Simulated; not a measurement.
# Monolayer MnS (antiPbO type, a generated structure): simulated STM, part 2 of 3

Aim: relax monolayer MnS (antiPbO type, a generated structure), then simulate its STM images at several biases.

DFT PBE+D3(BJ), scalar-relativistic, plane waves, PAW. The steps go on from the part before.

## Step 4: Relaxing the atoms

Contents of input.yaml:

```yaml
crystal:
  lattice:
    - [3.4943326098, 0.0, 0.0]
    - [0.0, 3.4943326098, 0.0]
    - [0.0, 0.0, 19.7971606634]
  atoms:
    - { symbol: Mn, position: [0.0, 0.0, 0.4999999998], spin: 1.38 }
    - { symbol: Mn, position: [0.5, 0.5, 0.4999999998], spin: 1.38 }
    - { symbol: S, position: [0.0, 0.5, 0.5706455009] }
    - { symbol: S, position: [0.5, 0.0, 0.4293544991] }
basis:
  ecutwfc: 420.0
  fft_grid_basis: typed
kpoints:
  mp_grid: { grid: [7, 7, 1] }
hamiltonian:
  xc: pbe
  dispersion: d3bj
scf:
  occupations: { method: gaussian, width: 0.05 }
output:
  forces: true
  eigenvalues: true
  populations: true
efield:
  axis: 3
  dipole_correction: true
  ramp_width: 0.04
magnetization:
  spin_polarized: true
relax:
  adjacent_minimum: "off"
  f_tol: 0.04
  max_steps: 40
```

Started as:

```bash
dft run input.yaml --threads 1 --pin off --max-ram 2211MiB --backend cpu --events-out ev --progress --plain --runs-dir out
```

What it wrote:

```text
Warning: RAYON_NUM_THREADS=1 ignored (pool sized by the plan → 1); use --threads N
Engine: dft, x86_64-unknown-linux-gnu
Pseudopotentials: kind: paw
Pseudopotential: Mn, paw, valence charge 15, recommended cutoff 420 eV (normal), Mn.paw
Pseudopotential: S, paw, valence charge 6, recommended cutoff 420 eV (normal), S.paw
Functional definition: PBE
  parameter kappa = 0.804
  parameter beta = 0.06672455060314922
  exchange = pbe_x(kappa = kappa, mu = beta*pi^2/3)
  correlation = pbe_c(beta = beta)
Crystal: 4 atoms, lattice volume = 241.730 Å³
Basis set: ecut = 420 eV, 4719 PW (Γ), exchange–correlation on 48×48×270 points (8 copies of the dense FFT grid, shifted against one another)
Bands: 27, of which v1, the nominal top of the filled ones, is band 21 counted from 1 (20 counted from 0)
Symmetry: 8 space group operations
k-points: 10 of 49
Non-local potential: Mn, projectors of the file, l = 0: 3, l = 1: 2, l = 2: 3, l = 3: 1
Non-local potential: S, projectors of the file, l = 0: 2, l = 1: 2, l = 2: 2
PAW form: soft (Blöchl's): semilocal exchange-correlation on the pseudo side does not see the compensation charge
PAW one-centre angular grid: Mn, 590 points (default); XC on 64 Gauss nodes
PAW one-centre angular grid: S, 110 points (default); XC on 64 Gauss nodes
Initial density: superposition of atomic densities (neutral atoms: chi_scale 0, normalization atom)
Starting moments: Σ|m| = 2.76 μB on 2 of 4 sites
Initial wavefunctions: pseudopotential atomic-orbital guess
Functional: x = pbe(κ = 0.804, μ = 0.2195149727645171), c = pbe(β = 0.06672455060314922)
SCF iter   1: F=—  HF=-9602.486245 eV  |F-HF|=—  |Δ(HF+E_count)|=         —  Δρ=1.77e-2 (↑1.37e-2 ↓1.77e-2)  dr2=2.59e0  dr2_m=8.54e-2  M=2.491 μB ∫|m|=2.797 μB  β_m=1.00  ethr=3.10e-3  p=0.000 e·Å  D=1.43e-13 V/Å  ΔV_dip=-0.00 eV  dr2_dipole=8.30e-9  V_vac-E_F(+/−)=5.86/5.86 eV  ⟨swp⟩=10.4  Hψ=3229  notcnv=0
Mixer restart at iter 1: flushing history
efield: sawtooth ramp at fractional position 0.9800 (placed from the atoms, in the widest stretch of the axis that holds none; the zero of the levels goes with the place), width 0.0400; the density the first Hamiltonian is built on has a dipole p = 0.000 e·Å; the dipole correction subtracts the counter field D = 1.43e-13 V/Å, which shifts the + side's vacuum level by -0.00 eV against the − side's; the planar-averaged density in the ramp window peaks in size at 2.8e-8 e/Å³
preconditioner: auto → LDOS  [metal: Δε(μ)=0.034 eV  Ē_g=7.466 eV  σ=0.050 eV  W_gap=0.37  n_scr=40 (ndim 8)  ℏωp=12.2 eV  f_vac=0.689  D(μ)=3.49/eV (n_scr^D=10)]
spin=Collinear: LDOS preconditioning applied to the charge; magnetization (m = ρ↑ − ρ↓) channel mixes plain (no charge-response kernel on spin).
SCF iter   2: F=—  HF=-9603.157544 eV  |F-HF|=—  |Δ(HF+E_count)|=   6.71e-1  Δρ=1.00e-2 (↑8.37e-3 ↓1.00e-2)  dr2=6.75e-1  dr2_m=3.39e-3  M=2.492 μB ∫|m|=2.858 μB  β_m=1.00  ethr=3.10e-3  p=0.000 e·Å  D=4.10e-5 V/Å  ΔV_dip=-0.00 eV  dr2_dipole=3.82e-7  V_vac-E_F(+/−)=5.11/5.11 eV  ⟨swp⟩=3.0  Hψ=1068  notcnv=0  defer=16  κ⁻¹=1.0e0(r=1)
preconditioner: auto → Resta (q_TF=auto, 2.038 Å⁻¹)  ε∞=3.8  [insulator: Δε(μ)=0.055 eV  Ē_g=7.219 eV  σ=0.050 eV  W_gap=0.54  n_scr=40 (ndim 8)  ℏωp=12.2 eV  f_vac=0.693  D(μ)=4.06/eV (n_scr^D=10)  ε∞_Penn≈3.8  vacuum switching on, ρ_ref=3.8e-3 e/Å³]
spin=Collinear: Resta preconditioning applied to the charge; magnetization (m = ρ↑ − ρ↓) channel mixes plain (no charge-response kernel on spin).
density mixer auto → broyden: gapped, with many states about μ (density of states about μ 1.55 of a free-electron gas's, 40 screened modes)
SCF iter   3: F=—  HF=-9603.775355 eV  |F-HF|=—  |Δ(HF+E_count)|=   6.18e-1  Δρ=4.69e-3 (↑4.69e-3 ↓4.07e-3)  dr2=1.48e-1  dr2_m=1.01e-3  M=2.493 μB ∫|m|=2.928 μB  β_m=1.00  ethr=1.61e-3  p=-0.000 e·Å  D=-3.70e-5 V/Å  ΔV_dip=0.00 eV  dr2_dipole=1.32e-9  V_vac-E_F(+/−)=4.96/4.95 eV  ⟨swp⟩=2.6  Hψ=883  notcnv=0  defer=16  κ⁻¹=2.8e-1(r=2)
SCF iter   4: F=—  HF=-9604.113476 eV  |F-HF|=—  |Δ(HF+E_count)|=         —  Δρ=4.09e-3 (↑4.09e-3 ↓2.88e-3)  dr2=9.34e-2  dr2_m=3.07e-3  M=2.554 μB ∫|m|=3.001 μB  β_m=1.00  ethr=3.51e-4  p=-0.000 e·Å  D=-3.49e-5 V/Å  ΔV_dip=0.00 eV  dr2_dipole=9.32e-9  V_vac-E_F(+/−)=4.94/4.94 eV  ⟨swp⟩=2.5  Hψ=815  notcnv=0  defer=16  κ⁻¹=2.8e-1(r=2)
SCF iter   5: F=—  HF=-9604.265964 eV  |F-HF|=—  |Δ(HF+E_count)|=         —  Δρ=3.09e-3 (↑3.09e-3 ↓2.92e-3)  dr2=9.52e-2  dr2_m=1.79e-4  M=2.536 μB ∫|m|=3.019 μB  β_m=1.00  ethr=2.22e-4  p=-0.000 e·Å  D=-2.55e-5 V/Å  ΔV_dip=0.00 eV  dr2_dipole=4.28e-11  V_vac-E_F(+/−)=4.87/4.87 eV  ⟨swp⟩=2.2  Hψ=787  notcnv=0  defer=17  κ⁻¹=2.8e-1(r=2)
SCF iter   6: F=—  HF=-9604.395374 eV  |F-HF|=—  |Δ(HF+E_count)|=   1.29e-1  Δρ=2.35e-3 (↑2.17e-3 ↓2.35e-3)  dr2=4.74e-2  dr2_m=1.92e-4  M=2.513 μB ∫|m|=3.005 μB  β_m=1.00  ethr=2.22e-4  p=-0.000 e·Å  D=-2.55e-5 V/Å  ΔV_dip=0.00 eV  dr2_dipole=1.31e-9  V_vac-E_F(+/−)=4.84/4.84 eV  ⟨swp⟩=2.0  Hψ=727  notcnv=0  defer=17  κ⁻¹=1.6e-3(r=3)
SCF iter   7: F=—  HF=-9604.639660 eV  |F-HF|=—  |Δ(HF+E_count)|=   2.44e-1  Δρ=3.22e-3 (↑3.22e-3 ↓3.02e-3)  dr2=3.66e-3  dr2_m=1.90e-2  M=2.267 μB ∫|m|=2.777 μB  β_m=1.00  ethr=1.13e-4  p=-0.000 e·Å  D=-1.05e-5 V/Å  ΔV_dip=0.00 eV  dr2_dipole=2.96e-10  V_vac-E_F(+/−)=4.84/4.84 eV  ⟨swp⟩=3.4  Hψ=1113  notcnv=0  defer=17  κ⁻¹=2.9e-4(r=4)
SCF iter   8: F=—  HF=-9604.639178 eV  |F-HF|=—  |Δ(HF+E_count)|=   4.82e-4  Δρ=3.46e-3 (↑3.46e-3 ↓2.83e-3)  dr2=3.97e-3  dr2_m=2.00e-2  M=2.338 μB ∫|m|=2.854 μB  β_m=1.00  ethr=8.71e-6  p=-0.000 e·Å  D=-1.02e-5 V/Å  ΔV_dip=0.00 eV  dr2_dipole=8.04e-10  V_vac-E_F(+/−)=4.85/4.84 eV  ⟨swp⟩=2.0  Hψ=931  notcnv=0  defer=17  κ⁻¹=5.7e-5(r=5)
SCF iter   9: F=—  HF=-9604.638435 eV  |F-HF|=—  |Δ(HF+E_count)|=   7.44e-4  Δρ=3.55e-3 (↑3.55e-3 ↓2.93e-3)  dr2=3.95e-3  dr2_m=2.13e-2  M=2.367 μB ∫|m|=2.885 μB  β_m=1.00  ethr=8.71e-6  p=-0.000 e·Å  D=-9.75e-6 V/Å  ΔV_dip=0.00 eV  dr2_dipole=8.52e-10  V_vac-E_F(+/−)=4.85/4.85 eV  ⟨swp⟩=1.0  Hψ=540  notcnv=0  defer=17  κ⁻¹=3.6e-6(r=6)
SCF iter  10: F=—  HF=-9604.632896 eV  |F-HF|=—  |Δ(HF+E_count)|=   5.54e-3  Δρ=4.03e-3 (↑4.03e-3 ↓3.96e-3)  dr2=5.09e-4  dr2_m=3.50e-2  M=2.144 μB ∫|m|=2.586 μB  β_m=1.00  ethr=8.71e-6  p=-0.000 e·Å  D=-1.68e-5 V/Å  ΔV_dip=0.00 eV  dr2_dipole=5.44e-9  V_vac-E_F(+/−)=4.82/4.82 eV  ⟨swp⟩=3.0  Hψ=1121  notcnv=0  defer=17  κ⁻¹=1.1e-6(r=7)
SCF iter  11: F=—  HF=-9604.639254 eV  |F-HF|=—  |Δ(HF+E_count)|=   6.36e-3  Δρ=6.47e-4 (↑6.47e-4 ↓5.81e-4)  dr2=4.59e-4  dr2_m=6.68e-4  M=2.194 μB ∫|m|=2.666 μB  β_m=1.00  ethr=1.21e-6  p=-0.000 e·Å  D=-9.04e-6 V/Å  ΔV_dip=0.00 eV  dr2_dipole=1.37e-9  V_vac-E_F(+/−)=4.84/4.84 eV  ⟨swp⟩=3.0  Hψ=1125  notcnv=0  defer=17  κ⁻¹=1.1e-6(r=8)
SCF iter  12: F=—  HF=-9604.640977 eV  |F-HF|=—  |Δ(HF+E_count)|=   1.72e-3  Δρ=1.36e-3 (↑1.36e-3 ↓1.21e-3)  dr2=2.08e-4  dr2_m=3.52e-3  M=2.190 μB ∫|m|=2.655 μB  β_m=1.00  ethr=1.09e-6  p=-0.000 e·Å  D=-4.04e-6 V/Å  ΔV_dip=0.00 eV  dr2_dipole=1.74e-10  V_vac-E_F(+/−)=4.82/4.82 eV  ⟨swp⟩=2.0  Hψ=1028  notcnv=0  defer=17  κ⁻¹=1.3e-6(r=8)
SCF iter  13: F=—  HF=-9604.641261 eV  |F-HF|=—  |Δ(HF+E_count)|=   2.84e-4  Δρ=9.51e-4 (↑9.14e-4 ↓9.51e-4)  dr2=1.05e-4  dr2_m=1.80e-3  M=2.194 μB ∫|m|=2.664 μB  β_m=1.00  ethr=4.94e-7  p=-0.000 e·Å  D=-7.71e-7 V/Å  ΔV_dip=0.00 eV  dr2_dipole=1.28e-13  V_vac-E_F(+/−)=4.80/4.80 eV  ⟨swp⟩=2.5  Hψ=995  notcnv=0  defer=17  κ⁻¹=4.6e-6(r=8)
SCF iter  14: F=—  HF=-9604.641050 eV  |F-HF|=—  |Δ(HF+E_count)|=   2.10e-4  Δρ=3.98e-4 (↑3.47e-4 ↓3.98e-4)  dr2=2.92e-5  dr2_m=2.79e-4  M=2.198 μB ∫|m|=2.673 μB  β_m=1.00  ethr=2.50e-7  p=-0.000 e·Å  D=-3.04e-7 V/Å  ΔV_dip=0.00 eV  dr2_dipole=2.78e-14  V_vac-E_F(+/−)=4.80/4.80 eV  ⟨swp⟩=2.5  Hψ=960  notcnv=0  defer=17  κ⁻¹=4.7e-6(r=8)
SCF iter  15: F=—  HF=-9604.640997 eV  |F-HF|=—  |Δ(HF+E_count)|=   5.36e-5  Δρ=1.02e-4 (↑1.02e-4 ↓6.67e-5)  dr2=5.32e-6  dr2_m=1.41e-5  M=2.199 μB ∫|m|=2.678 μB  β_m=1.00  ethr=6.95e-8  p=-0.000 e·Å  D=-1.46e-7 V/Å  ΔV_dip=0.00 eV  dr2_dipole=8.70e-15  V_vac-E_F(+/−)=4.80/4.80 eV  ⟨swp⟩=2.8  Hψ=989  notcnv=0  defer=17  κ⁻¹=1.7e-6(r=8)
SCF iter  16: F=—  HF=-9604.640987 eV  |F-HF|=—  |Δ(HF+E_count)|=   9.50e-6  Δρ=1.48e-4 (↑1.48e-4 ↓1.32e-4)  dr2=3.30e-6  dr2_m=4.17e-5  M=2.202 μB ∫|m|=2.681 μB  β_m=1.00  ethr=1.27e-8  p=0.000 e·Å  D=1.73e-7 V/Å  ΔV_dip=-0.00 eV  dr2_dipole=1.09e-11  V_vac-E_F(+/−)=4.80/4.80 eV  ⟨swp⟩=10.8  Hψ=2766  notcnv=0  κ⁻¹=7.7e-7(r=8)
SCF iter  17: F=—  HF=-9604.640998 eV  |F-HF|=—  |Δ(HF+E_count)|=   1.11e-5  Δρ=5.23e-5 (↑5.23e-5 ↓5.07e-5)  dr2=3.19e-7  dr2_m=5.64e-6  M=2.199 μB ∫|m|=2.676 μB  β_m=1.00  ethr=7.85e-9  p=-0.000 e·Å  D=-1.06e-7 V/Å  ΔV_dip=0.00 eV  dr2_dipole=4.03e-14  V_vac-E_F(+/−)=4.80/4.80 eV  ⟨swp⟩=6.0  Hψ=2156  notcnv=0  κ⁻¹=4.0e-7(r=8)
SCF iter  18: F=-9604.640998 eV  HF=-9604.640998 eV  |F-HF|=1.58e-7  |Δ(HF+E_count)|=   5.96e-8  Δρ=3.75e-5 (↑2.60e-5 ↓3.75e-5)  dr2=5.11e-7  dr2_m=2.13e-6  M=2.199 μB ∫|m|=2.677 μB  ethr=7.59e-10  p=0.000 e·Å  D=2.08e-9 V/Å  ΔV_dip=-0.00 eV  dr2_dipole=5.90e-15  V_vac-E_F(+/−)=4.80/4.80 eV  ⟨swp⟩=2.6  Hψ=1822  notcnv=0
SCF 1 converged in 18 iterations: F = -9604.640998 eV  dr2 = 5.11e-7
relax step   1: F+E_penalty+E_count = -9604.64099840 eV  Δ(F+E_penalty+E_count) = +0.000e0 eV  max|allowed force component| = 1.147e-1 eV/Å  Δτ_max = 0.0000 Å  (18 SCF iters, dr2 threshold 4.00e-5 eV, accepted)
[... 18 lines left out ...]
relax step   2: F+E_penalty+E_count = -9604.64168218 eV  Δ(F+E_penalty+E_count) = -6.838e-4 eV  max|allowed force component| = 5.632e-2 eV/Å  Δτ_max = 0.0040 Å  (9 SCF iters, accepted)
[... 15 lines left out ...]
relax step   3: F+E_penalty+E_count = -9604.64190844 eV  Δ(F+E_penalty+E_count) = -2.263e-4 eV  max|allowed force component| = 2.967e-3 eV/Å  Δτ_max = 0.0039 Å  (9 SCF iters, accepted)
an SCF from antiferromagnetic starting moments (-2.00, 2.00, 0.00, 0.00 Bohr magnetons, atom by atom) was not made, so that it is not known whether that order lies lower: the deck asks for what bars it, or types moments that do (magnetization.spin_polarized, in the input reference, names some of the keys), or the run goes by scf.lower_state_search: light, the default, which as a rule tries one only behind a close that has lost an order of both signs, or on which an open d or half-filled 4f shell of a PAW file has lost a moment that was set nearer to Hund's than to what is left; or, under a Hubbard U, one that names an f shell that the input leaves bare beside given moments, or a larger moment for a shell of low spin that is given one. standard, with a start from the atoms, tries one behind each close (in a relaxation, ahead of its steps or at their end). To set out from that order, type those moments (crystal.atoms[].spin; where shells were raised to Hund's moment, beside crystal.symmetry.detect: false) under scf.lower_state_search: light. The bands of the close that named these starting moments, or of the one ahead of a search that led to it (under cold or Methfessel-Paxton smearing those of the Gaussian ahead of it) read a cost of +99.70 meV for the turn to them, carried on from a small turn (+99.70 by the pairs of d shells alone)
SCF converged after 9 iterations
Stability not checked: this state was not tested for a lower state beside it, because the mixer in use, unlike msr1, does not test its closes by its own steps (another_mixer; see scf.mixing.algorithm and scf.lower_state_search)
Magnetization: 2.1784 μB (22.0892 up, 19.9108 down)
Absolute magnetization: 2.6479 μB (∫|ρ↑−ρ↓|, with the PAW one-centre terms)
Spin contamination: 0.0473 ħ² per cell (⟨S²⟩ above its minimum at these occupations)
Per-site moments (μB) at R_I (Å): [(1.1089949141239765, 0.9211516027043503), (1.108994914123978, 0.9211516027043503), (-0.07420752511268329, 0.92115160501955), (-0.07420752647485084, 0.9211516027043503)]
Free energy (F): -9604.641908 eV
Harris-Foulkes:  -9604.641908 eV  (|F-HF|=7.09e-11)
Internal energy: -9604.639343 eV  (E = F + TS)
E sigma→0 (E₀):  -9604.640626 eV
Entropy (-TS):   -0.002565 eV (-0.641 meV/atom)
Fermi energy:    -0.651577 eV
Dipole field:    D = 0.000000 V/Å  (p = 0.000000 e·Å, saw-weighted, corrected)
Work function:   Φ+ = 4.7950 eV   Φ− = 4.7951 eV
Levels:          The Fermi level and band energies are counted from a zero that moves with the ramp; work functions are not
--- Per-component energies (eV) ---
  E_band       = -1048.097516
  E_kinetic    = 834.949726
  E_local      = -35516.189776  (includes V_loc(G=0)·N_el)
  E_nonlocal   = 536.916682
  E_hartree    = 17086.144823
  E_xc         = -424.811435
  E_vxc        = -470.337599  (∫ρ·V_xc dr)
  E_paw        = -3799.449443  (= ΣΔE_a)
  E_vpaw       = -605.721647  (= ΣTr[D̂ρ^β])
  E_aug_tail   = -0.000015  (compensation charges beyond the density's cutoff)
  E_efield     = 0.000000  (sawtooth field / dipole correction)
  E_vefield    = 0.000000  (∫n·V_field dr)
  E_ewald      = 11678.628695
  E_disp       = -0.828601  (pairwise vdW)
  E_smearing   = -0.002565  (= −TS)
  E_closure    = -0.000000  (closes the sum)
  Σ components = -9604.641908   (vs F -9604.641908, Δ=0.00e0)
--- Forces (eV/Å), atoms counted from 1 ---
  atom   1  Mn    -0.00000000     0.00000000     0.00000004
  atom   2  Mn    -0.00000000     0.00000000     0.00000004
  atom   3  S     -0.00000000     0.00000000    -0.00296676
  atom   4  S      0.00000000     0.00000000     0.00296665
  max |Σ_I F_I| component: 2.95e-8 eV/Å
--- Band table (eV; the first three rows and the last of 20) ---
  k-point 0 ↑: bands = ["-80.6012", "-80.4916", "-49.6124", "-49.6124", "-49.2392", "-49.2392", "-49.2062", "-49.1028", "-15.4221", "-14.4995", "-6.7133", "-6.6158", "-5.6816", "-5.6816", "-4.1800", "-4.1345", "-4.1345", "-1.6993", "-1.5415", "-0.8639", "-0.7961", "-0.4570", "-0.4570", "0.7747", "1.3747", "1.3747", "2.5534"]
[... 3 lines left out ...]
--- Relaxed structure (3 steps of the walk, 3 accepted, 0 SCFs on fresh bases) ---
  F+E_penalty+E_count = -9604.64190844 eV   max|allowed force component| = 2.967e-3 eV/Å
  atoms:
    - { symbol: Mn, position: [5.2478438433132605e-37, 0.0, 0.4999999997861935] }
    - { symbol: Mn, position: [0.5, 0.5, 0.4999999997861935] }
    - { symbol: S, position: [-2.058769507761356e-36, 0.5, 0.5702488236195439] }
    - { symbol: S, position: [0.5, 0.0, 0.4297511764080688] }
--- Löwdin populations: 4 sites ---
  site symbol       q [e]    m [muB]
     0     Mn     14.6015     1.2236
     1     Mn     14.6015     1.2236
     2      S      6.1372    -0.1295
     3      S      6.1372    -0.1295
  spilling = 0.012439 (of n_electrons = 42.000000)
```

Run time: 30 s. Hardware: 1 thread of Intel Xeon 6975P-C (Granite Rapids), shared host; peak memory 0.54 GiB.

The steps of the relaxation:

```csv
step,E - E(step 1) (eV/cell),largest force component (eV/Å)
1,0.0000,0.1147
2,-0.0007,0.0563
3,-0.0009,0.0030
```

Step 1 is the start.

From the log: work function 4.80 eV.

(Continued in part 3 of 3.)
